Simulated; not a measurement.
# K2Li2C: one candidate of a structure search

Aim: relax a trial structure of K2Li2C and see where it ends.

Computed with an electronic-structure code (DFT PBE, scalar-relativistic, plane waves, PAW, unless a step's input says otherwise).

## (1) The starting structure

It takes space group I4/mmm (No. 139, tetragonal). Conventional cell: a = 4.480 Å, b = 4.480 Å, c = 10.566 Å, α = 90.00°, β = 90.00°, γ = 90.00°. Around K (site symmetry -4m2) lie 4 Li at 2.60 Å and 4 K at 3.17 Å and 4 C at 3.46 Å. Li (site symmetry 4mm) is surrounded by 4 K at 2.60 Å and 1 Li at 2.64 Å and 4 C at 3.43 Å. C (site symmetry 4/mmm) is surrounded by 8 Li at 3.43 Å and 8 K at 3.46 Å.

As a file:

```
K Li C
1.0
    -2.23978    2.23978    5.28290
     2.23978   -2.23978    5.28290
     2.23978    2.23978   -5.28290
K Li C
2 2 1
Direct
  0.75000 0.25000 0.50000
  0.25000 0.75000 0.50000
  0.37500 0.37500 0.00000
  0.62500 0.62500 0.00000
  0.00000 0.00000 0.00000
```

The cell is invented: species swapped into a database cell of YSi2Pt2 (I4/mmm, No. 139), with C on the Y sites, Li on the Si sites and K on the Pt sites. The dimensions are guesses.

## (2) Probe: one point on a coarse mesh

File input.yaml:

```yaml
crystal:
  lattice:
    - [-2.23977868, 2.23977868, 5.28289701]
    - [2.23977868, -2.23977868, 5.28289701]
    - [2.23977868, 2.23977868, -5.28289701]
  atoms:
    - { symbol: K, position: [0.75, 0.25, 0.5] }
    - { symbol: K, position: [0.25, 0.75, 0.5] }
    - { symbol: Li, position: [0.375, 0.375, 0.0] }
    - { symbol: Li, position: [0.625, 0.625, 0.0] }
    - { symbol: C, position: [0.0, 0.0, 0.0] }
basis:
  ecutwfc: 420
kpoints:
  mp_grid: { grid: [6, 6, 6] }
hamiltonian:
  xc: pbe
scf:
  occupations: { method: gaussian, width: 0.1 }
  lower_state_search: "off"
output:
  forces: true
  stress: true
  eigenvalues: true
```

Run with:

```console
$ dft run input.yaml --threads 1 --pin off --max-ram 2560MiB --backend cpu --events-out ev --progress --plain --runs-dir out
```

The log of the run, cut to the lines that bear on the results:

```text
Warning: RAYON_NUM_THREADS=1 ignored (pool sized by the plan → 1); use --threads N
[...]
Pseudopotentials: kind: paw
Pseudopotential: K, paw, valence charge 9, recommended cutoff 420 eV (normal), K.paw
Pseudopotential: Li, paw, valence charge 3, recommended cutoff 420 eV (normal), Li.paw
Pseudopotential: C, paw, valence charge 4, recommended cutoff 420 eV (normal), C.paw
Functional definition: PBE
[...]
Crystal: 5 atoms, lattice volume = 106.009 Å³
Basis set: ecut = 420 eV, 2097 PW (Γ), exchange–correlation on 90×90×90 points (8 copies of the dense FFT grid, shifted against one another)
Bands: 19, of which v1, the nominal top of the filled ones, is band 14 counted from 1 (13 counted from 0)
Symmetry: 16 space group operations
[...]
Fermi energy:    5.012751 eV
[...]
--- Forces (eV/Å), atoms counted from 1 ---
  atom   1  K      0.00000000     0.00000000     0.00000000
  atom   2  K      0.00000000     0.00000000     0.00000000
  atom   3  Li    -0.00000000    -0.00000000     2.02943652
  atom   4  Li     0.00000000    -0.00000000    -2.02943652
  atom   5  C     -0.00000000     0.00000000     0.00000000
[...]
--- Stress (GPa, compression-positive) ---
        9.278849      -0.000000      -0.000000
       -0.000000       9.278849      -0.000000
       -0.000000      -0.000000      -5.821971
  P = ⅓ Tr σ = 4.2452 GPa (42.452 kbar)
--- Band table (eV; the first three rows and the last of 30) ---
  k-point 0: bands = ["-43.9191", "-43.9059", "-27.5896", "-27.2966", "-11.6004", "-11.6004", "-10.9617", "-10.6510", "-10.6418", "-10.6418", "-3.1532", "3.4330", "3.8533", "4.6863", "4.6863", "5.3686", "5.5461", "7.3436", "8.1873"]
[...]
```

It took 3 s on 1 thread of Arm Neoverse V2, shared host; peak memory 0.4 GiB.

Read-out: pressure 4.2 GPa, largest force 2.03 eV/Å, gap on this mesh none (metal). A guess like this is first relaxed loosely on the coarse mesh.

## (3) Spin check on a coarse mesh

Changes to input.yaml since step 2:

```diff
@@ -10,3 +10,3 @@
     - { symbol: Li, position: [0.625, 0.625, 0.0] }
-    - { symbol: C, position: [0.0, 0.0, 0.0] }
+    - { symbol: C, position: [0.0, 0.0, 0.0], spin: 1.0 }
 basis:
@@ -24 +24,4 @@
   eigenvalues: true
+  populations: true
+magnetization:
+  spin_polarized: true
```

Run with:

```console
$ dft run input.yaml --threads 1 --pin off --max-ram 2560MiB --backend cpu --events-out ev --progress --plain --runs-dir out
```

The log of the run, cut to the lines that bear on the results:

```text
[...]
SCF converged after 24 iterations
Magnetization: -0.0001 μB (14.0000 up, 14.0000 down)
Absolute magnetization: 0.0001 μB (∫|ρ↑−ρ↓|, with the PAW one-centre terms)
Spin contamination: 0.0000 ħ² per cell (⟨S²⟩ above its minimum at these occupations)
[...]
--- Löwdin populations: 5 sites ---
  site symbol       q [e]    m [muB]
     0      K      8.5207    -0.0000
     1      K      8.5207    -0.0000
     2     Li      2.4985    -0.0000
     3     Li      2.4985    -0.0000
     4      C      5.2132     0.0000
  spilling = 0.026730 (of n_electrons = 28.000000)
```

It took 17 s on 1 thread of Arm Neoverse V2, shared host; peak memory 0.44 GiB.

Per atom:

```tsv
atom	Löwdin electrons
K1	8.52
K2	8.52
Li3	2.50
Li4	2.50
C5	5.21
```

The Löwdin counts miss 0.75 of the 28 electrons, which the atomic orbitals do not span, so they are no charges.

The same cell is solved with trial moments on C. The largest site moment that stays is 0.00 μB and the cell's total 0.00 μB. The workflow keeps spin only above 0.25 μB on a site, so the next run goes without spin.

(Part 1 of 3 ends here.)
